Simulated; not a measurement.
# Zr2Sn: the cost of one run

Program: an electronic-structure code. Level of theory: DFT PBE, scalar-relativistic, plane waves, PAW. These are calculated values, not measurements.

1 further run of the same task is left out (set aside as unsound or not needed).

## 1. The system as given

Symmetry: R-3m, No. 166, trigonal system. The conventional cell has a = 3.233 Å, b = 3.233 Å, c = 23.330 Å, α = 90.00°, β = 90.00°, γ = 120.00°. Mg (site symmetry -3m) is surrounded by 6 Mg at 3.23 Å and 6 Zr at 3.25 Å. Zr (site symmetry 3m) is surrounded by 9 Zr at 3.09 to 3.23 Å and 3 Mg at 3.25 Å.

As a file:

```xyz
3
Lattice="1.6165 0.9333 7.7765 -1.6165 0.9333 7.7765 0.0000 -1.8666 7.7765" Properties=species:S:1:pos:R:3 pbc="T T T"
Mg    0.0000    0.0000    0.0000
Zr    0.0000    0.0000    5.1191
Zr    0.0000    0.0000   18.2104
```

It goes back to an entry of the Materials Project, which need not be the stable form.

It is the result of an earlier relaxation at this level (volume 23.46 Å³/atom; gap on the mesh: none (metal)).

## 2. Mg → Sn: the starting cell

Zr2Sn starts from the relaxed positions of MgZr2, with all lengths scaled by 0.997, a guess from tabulated radii.

## 3. Probe: one point at the start (Zr2Sn)

input.yaml

```yaml
crystal:
  lattice:
    - [1.6119526256, 0.9306612823, 7.7545226386]
    - [-1.6119526256, 0.9306612823, 7.7545226386]
    - [0.0, -1.8613225646, 7.7545226386]
  atoms:
    - { symbol: Sn, position: [0.0, 0.0, 0.0] }
    - { symbol: Zr, position: [0.21942677, 0.21942677, 0.21942677] }
    - { symbol: Zr, position: [0.78057323, 0.78057323, 0.78057323] }
basis:
  ecutwfc: 420
kpoints:
  mp_grid: { grid: [6, 6, 6] }
hamiltonian:
  xc: pbe
scf:
  occupations: { method: gaussian, width: 0.1 }
output:
  forces: true
  stress: true
  eigenvalues: true
```

Command:

```
> dft run input.yaml --threads 1 --pin off --max-ram 1331MiB --backend cpu --events-out ev --progress --plain --runs-dir out
```

What time and memory should one allow on 1 thread of an x86-64 CPU, shared host?

About 1.1 s, with a peak of 0.42 GiB.
